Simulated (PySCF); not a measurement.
# C₇H₈ (triplet): open-shell or spin-flip excitations

Wanted: open-shell or spin-flip excitations for C₇H₈ (triplet) (`C=CC(C)=C1C=C1`).

Programs: PySCF 2.14.0, with routines of our own; each step states its level. All values are computed. Atoms count from 0.

## 1. The starting structure

15 atoms, charge 0, multiplicity 3; geometry from: GFN2-xTB.

## 2. Open-shell or spin-flip excitations: unrestricted TDA CAM-B3LYP/def2-SVPD

Job settings and geometry (Å):

```
{"job": {"kind": "uabs", "xc": "CAM-B3LYP", "basis": "def2-SVPD", "nstates": 10, "tda": true}, "charge": 0, "multiplicity": 3}
C     -2.311373    -0.099125    -0.776275
C     -1.007031    -0.456075    -0.705368
C     -0.044987     0.114862     0.153709
C     -0.385485     1.205700     1.117157
C      1.270608    -0.353152     0.104400
C      2.567044    -0.208808     0.453221
C      2.183311    -1.384332    -0.362610
H     -2.988296    -0.591907    -1.451045
H     -2.724540     0.684103    -0.165375
H     -0.644629    -1.243852    -1.353807
H      0.492801     1.495946     1.687954
H     -1.163843     0.880299     1.808233
H     -0.761663     2.079542     0.583575
H      3.313676     0.306504     1.002944
H      2.199993    -2.421716    -0.061073
```

Method: unrestricted TDA CAM-B3LYP/def2-SVPD, vertical, gas phase, core orbitals frozen in the response.

On the command line:

```bash
$ OMP_NUM_THREADS=1 python excited_run.py task.json out
```

One launch serves the whole session: the jobs run in the order shown.

Output:

```text
coarse grid: 12568 points
cycle   1  E = -270.9096223200  dE =  1.205e+00  |g| = 2.080e-01  |ddm| = 6.188e+00
cycle   2  E = -270.9320712331  dE = -2.245e-02  |g| = 1.592e-01  |ddm| = 9.029e-01
cycle   3  E = -270.9447891267  dE = -1.272e-02  |g| = 4.681e-02  |ddm| = 4.691e-01
cycle   4  E = -270.9466504000  dE = -1.861e-03  |g| = 2.757e-02  |ddm| = 1.759e-01
cycle   5  E = -270.9473694474  dE = -7.190e-04  |g| = 1.020e-02  |ddm| = 8.751e-02
cycle   6  E = -270.9476352759  dE = -2.658e-04  |g| = 6.237e-03  |ddm| = 5.429e-02
cycle   7  E = -270.9477202754  dE = -8.500e-05  |g| = 2.472e-03  |ddm| = 3.273e-02
cycle   8  E = -270.9477364740  dE = -1.620e-05  |g| = 1.054e-03  |ddm| = 1.401e-02
cycle   9  E = -270.9477404580  dE = -3.984e-06  |g| = 5.919e-04  |ddm| = 7.236e-03
final grid: 121432 points
cycle  10  E = -271.0067436938  dE = -3.641e-05  |g| = 2.183e-03  |ddm| = 9.806e-02
cycle  11  E = -271.0067452012  dE = -1.507e-06  |g| = 1.698e-03  |ddm| = 1.491e-02
cycle  12  E = -271.0067467640  dE = -1.563e-06  |g| = 2.416e-04  |ddm| = 4.480e-03
cycle  13  E = -271.0067468400  dE = -7.596e-08  |g| = 1.871e-04  |ddm| = 1.179e-03
cycle  14  E = -271.0067468841  dE = -4.411e-08  |g| = 7.429e-05  |ddm| = 6.799e-04
cycle  15  E = -271.0067469020  dE = -1.790e-08  |g| = 4.400e-05  |ddm| = 4.596e-04
cycle  16  E = -271.0067469082  dE = -6.235e-09  |g| = 2.009e-05  |ddm| = 3.159e-04
cycle  17  E = -271.0067469094  dE = -1.178e-09  |g| = 1.018e-05  |ddm| = 1.198e-04
cycle  18  E = -271.0067469099  dE = -4.668e-10  |g| = 5.265e-06  |ddm| = 8.352e-05
converged SCF energy = -271.0067469099

Static polarisability (au): isotropic 90.720, principal 55.293 81.740 135.127

<S^2> of the reference = 2.0633 (exact 2.0000)

Excitations
state   eV       nm        f      <S^2>   main configurations
  1   3.0301    409.2   0.00989   2.096   Ha->La 0.73, Hb->Lb 0.16
  2   3.7561    330.1   0.07534   2.120   Hb->Lb 0.54, H-1a->La 0.20
  3   4.0523    306.0   0.00279   2.148   H-1b->Lb 0.86
  4   4.5351    273.4   0.00047   2.089   Ha->L+1a 0.50, Ha->L+3a 0.26, Ha->L+2a 0.17
  5   4.7102    263.2   0.08672   2.199   H-2b->Lb 0.67
  6   4.9250    251.7   0.01748   2.090   Ha->L+3a 0.39, Ha->L+2a 0.25, Ha->L+4a 0.13
  7   5.1981    238.5   0.03356   2.085   Ha->L+1a 0.29, Ha->L+4a 0.17, Ha->L+2a 0.14, Ha->L+3a 0.12
  8   5.2611    235.7   0.42483   2.151   H-1a->La 0.30, H-3b->Lb 0.25, Hb->Lb 0.12
  9   5.3691    230.9   0.12152   2.095   H-3b->Lb 0.36, H-1a->La 0.36
 10   5.6725    218.6   0.00439   2.138   Ha->L+5a 0.52, Ha->L+6a 0.16
```

Run time: 70 s. Hardware: 1 thread of Arm Neoverse V2, shared host; peak memory 0.81 GiB.

In short:

```
quantity  value
    ⟨S²⟩  2.063
```

Löwdin spin populations:

C0 0.33; C1 -0.05; C2 0.37; C3 0.03; C4 0.07; C5 0.42; C6 0.66; H7 0.03; H8 0.03; H9 -0.01; H10 0.00; H11 0.01; H12 0.02; H13 0.03; H14 0.08

With diffuse functions Löwdin's scheme smears the spin, so small populations can have the wrong sign.

## 3. Open-shell or spin-flip excitations: collinear spin-flip TDA PBE50/def2-SVP

The job, as its differences from that of step 2:

```diff
@@ -1,2 +1,2 @@
-{"job": {"kind": "uabs", "xc": "CAM-B3LYP", "basis": "def2-SVPD", "nstates": 10, "tda": true}, "charge": 0, "multiplicity": 3}
+{"job": {"kind": "uabs", "xc": "PBE50", "basis": "def2-SVP", "nstates": 8, "spin_flip": true}, "charge": 0, "multiplicity": 3}
 C     -2.311373    -0.099125    -0.776275
```

Level: collinear spin-flip TDA PBE50/def2-SVP, vertical, gas phase, core orbitals frozen in the response.

Output:

```text
coarse grid: 12568 points
cycle   1  E = -270.8063811716  dE =  1.260e+00  |g| = 2.110e-01  |ddm| = 2.972e+00
cycle   2  E = -270.8383978664  dE = -3.202e-02  |g| = 1.314e-01  |ddm| = 4.513e-01
cycle   3  E = -270.8475291045  dE = -9.131e-03  |g| = 5.712e-02  |ddm| = 2.276e-01
cycle   4  E = -270.8505640346  dE = -3.035e-03  |g| = 2.701e-02  |ddm| = 1.079e-01
cycle   5  E = -270.8514499715  dE = -8.859e-04  |g| = 1.376e-02  |ddm| = 5.293e-02
cycle   6  E = -270.8519965845  dE = -5.466e-04  |g| = 7.340e-03  |ddm| = 5.013e-02
cycle   7  E = -270.8521314592  dE = -1.349e-04  |g| = 3.118e-03  |ddm| = 2.736e-02
cycle   8  E = -270.8521614242  dE = -2.996e-05  |g| = 1.357e-03  |ddm| = 1.314e-02
cycle   9  E = -270.8521680955  dE = -6.671e-06  |g| = 6.888e-04  |ddm| = 7.199e-03
final grid: 121432 points
cycle  10  E = -270.8784695444  dE = -1.709e-05  |g| = 2.303e-03  |ddm| = 1.728e-02
cycle  11  E = -270.8784714602  dE = -1.916e-06  |g| = 1.644e-03  |ddm| = 5.139e-03
cycle  12  E = -270.8784729724  dE = -1.512e-06  |g| = 2.427e-04  |ddm| = 2.089e-03
cycle  13  E = -270.8784730562  dE = -8.377e-08  |g| = 1.770e-04  |ddm| = 5.899e-04
cycle  14  E = -270.8784731165  dE = -6.036e-08  |g| = 8.111e-05  |ddm| = 5.588e-04
cycle  15  E = -270.8784731406  dE = -2.404e-08  |g| = 4.334e-05  |ddm| = 4.214e-04
cycle  16  E = -270.8784731461  dE = -5.533e-09  |g| = 1.856e-05  |ddm| = 2.232e-04
cycle  17  E = -270.8784731471  dE = -9.686e-10  |g| = 9.198e-06  |ddm| = 7.856e-05
converged SCF energy = -270.8784731471

<S^2> of the reference = 2.1107 (exact 2.0000)

Spin-flip excitations, energies against the reference
state   eV       nm        f      <S^2>   main configurations
  1   0.2069        -   0.00000   0.224   Ha->Lb 0.80, Ha->L+1b 0.12
  2   1.0823   1416.3   0.00005   2.241   H-1a->Lb 0.50, Ha->L+1b 0.34
  3   1.9840    697.7   0.07052   0.352   H-1a->Lb 0.40, Ha->L+2b 0.22, Ha->L+1b 0.22
  4   3.8032    344.8   0.04664   1.010   H-2a->Lb 0.36, H-3a->Lb 0.15, H-1a->L+2b 0.14
  5   4.5577    285.0   0.51952   0.964   Ha->L+2b 0.50, Ha->L+1b 0.10, Ha->L+5b 0.09, Ha->Lb 0.09
  6   4.7080    275.5   0.00585   1.194   H-3a->Lb 0.57, H-2a->Lb 0.28
  7   5.2905    243.9   0.05685   1.188   H-4a->Lb 0.69
  8   5.6189    229.1   0.02088   0.439   H-1a->L+1b 0.61, Ha->L+1b 0.10
```

Run time: 13 s. Hardware: 1 thread of Arm Neoverse V2, shared host; peak memory 0.62 GiB.

The ⟨S²⟩ below is that of the reference state, of multiplicity 3.

In short:

```
               quantity      value
low spin less high spin  -0.875 eV
                   ⟨S²⟩      2.111
```

## 4. Open-shell or spin-flip excitations: unrestricted TDDFT CAM-B3LYP/def2-SVPD

The job, as its differences from that of step 3:

```diff
@@ -1,2 +1,2 @@
-{"job": {"kind": "uabs", "xc": "PBE50", "basis": "def2-SVP", "nstates": 8, "spin_flip": true}, "charge": 0, "multiplicity": 3}
+{"job": {"kind": "uabs", "xc": "CAM-B3LYP", "basis": "def2-SVPD", "nstates": 15, "tda": false, "scf": {"damp": 0.2, "aux": "def2-universal-jkfit", "fallback": true}}, "charge": 0, "multiplicity": 3}
 C     -2.311373    -0.099125    -0.776275
```

With the program's defaults for keys left out, this is: unrestricted TDDFT CAM-B3LYP/def2-SVPD, vertical, gas phase, core orbitals frozen in the response.

Output:

```text
damping 0.20 in the first 6 cycles
final grid: 121432 points
cycle   1  E = -270.9691186607  dE =  1.209e+00  |g| = 2.064e-01  |ddm| = 6.180e+00
cycle   2  E = -270.9960901900  dE = -2.697e-02  |g| = 1.147e-01  |ddm| = 7.305e-01
cycle   3  E = -271.0019087565  dE = -5.819e-03  |g| = 7.857e-02  |ddm| = 4.850e-01
cycle   4  E = -271.0039057768  dE = -1.997e-03  |g| = 6.468e-02  |ddm| = 2.955e-01
cycle   5  E = -271.0048294146  dE = -9.236e-04  |g| = 5.504e-02  |ddm| = 2.665e-01
cycle   6  E = -271.0037653622  dE =  1.064e-03  |g| = 7.498e-02  |ddm| = 2.768e-01
cycle   7  E = -271.0013440894  dE =  2.421e-03  |g| = 1.025e-01  |ddm| = 3.860e-01
cycle   8  E = -271.0066875232  dE = -5.343e-03  |g| = 4.647e-03  |ddm| = 2.206e-01
cycle   9  E = -271.0067150895  dE = -2.757e-05  |g| = 3.029e-03  |ddm| = 1.451e-02
cycle  10  E = -271.0067457217  dE = -3.063e-05  |g| = 8.231e-04  |ddm| = 2.215e-02
cycle  11  E = -271.0067480068  dE = -2.285e-06  |g| = 4.590e-04  |ddm| = 5.520e-03
cycle  12  E = -271.0067485818  dE = -5.750e-07  |g| = 1.802e-04  |ddm| = 2.722e-03
cycle  13  E = -271.0067487347  dE = -1.529e-07  |g| = 1.113e-04  |ddm| = 1.616e-03
cycle  14  E = -271.0067487563  dE = -2.166e-08  |g| = 3.021e-05  |ddm| = 6.163e-04
cycle  15  E = -271.0067487592  dE = -2.873e-09  |g| = 1.586e-05  |ddm| = 2.021e-04
cycle  16  E = -271.0067487601  dE = -9.367e-10  |g| = 9.458e-06  |ddm| = 1.028e-04
converged SCF energy = -271.0067487601

Static polarisability (au): isotropic 90.720, principal 55.294 81.741 135.126

<S^2> of the reference = 2.0633 (exact 2.0000)

Excitations
state   eV       nm        f      <S^2>   main configurations
  1   2.8942    428.4   0.00638   2.110   Ha->La 0.72, Hb->Lb 0.17
  2   3.6147    343.0   0.06686   2.140   Hb->Lb 0.56, H-1a->La 0.17, Ha->La 0.10
  3   4.0139    308.9   0.00171   2.152   H-1b->Lb 0.88
  4   4.5290    273.8   0.00146   2.091   Ha->L+1a 0.50, Ha->L+3a 0.26, Ha->L+2a 0.17
  5   4.6219    268.3   0.09920   2.223   H-2b->Lb 0.63, Hb->Lb 0.09
  6   4.9092    252.6   0.01995   2.093   Ha->L+3a 0.38, Ha->L+2a 0.25, Ha->L+4a 0.13
  7   5.1093    242.7   0.36672   2.134   H-1a->La 0.39, H-3b->Lb 0.16, H-2b->Lb 0.14, Hb->Lb 0.12
  8   5.1986    238.5   0.02913   2.080   Ha->L+1a 0.28, Ha->L+4a 0.19, Ha->L+2a 0.16, Ha->L+3a 0.10
  9   5.2850    234.6   0.02728   2.125   H-3b->Lb 0.56, H-1a->La 0.18
 10   5.6313    220.2   0.00184   2.144   Ha->L+5a 0.54, Ha->L+6a 0.18
 11   5.7161    216.9   0.00407   2.090   H-1b->L+1b 0.70
 12   5.8976    210.2   0.00236   2.109   H-4b->Lb 0.34, Ha->L+4a 0.14, Ha->L+7a 0.13, Ha->L+2a 0.10
 13   5.9088    209.8   0.00192   2.126   H-4b->Lb 0.47, Ha->L+4a 0.10, Ha->L+7a 0.09
 14   6.1496    201.6   0.00926   2.080   Ha->L+6a 0.44, Ha->L+5a 0.14, Ha->L+3a 0.12
 15   6.2350    198.9   0.01562   3.041   Hb->L+3b 0.14, Hb->L+1b 0.13, H-2a->La 0.11, H-3a->La 0.10
```

Wall time 1.9 min (1 thread of Arm Neoverse V2, shared host); peak memory 0.85 GiB.

Key values:

```
quantity  value
    ⟨S²⟩  2.063
```

## 5. Outcome

| quantity | value |
| --- | --- |
| lowest and brightest state of pure spin (step 2, unrestricted TDA CAM-B3LYP/def2-SVPD) | 3.03 eV; 5.26 eV, f = 0.425 |
| low spin less high spin (step 3, collinear spin-flip TDA PBE50/def2-SVP) | -0.875 eV |
| lowest and brightest state of pure spin (step 4, unrestricted TDDFT CAM-B3LYP/def2-SVPD) | 2.89 eV; 5.11 eV, f = 0.367 |

In words: States whose ⟨S²⟩ lies well above the reference's are mixtures of spin states, an artefact of the unrestricted response, and are left out of the summary. The lowest state of pure spin runs from 2.89 to 3.03 eV over the runs.
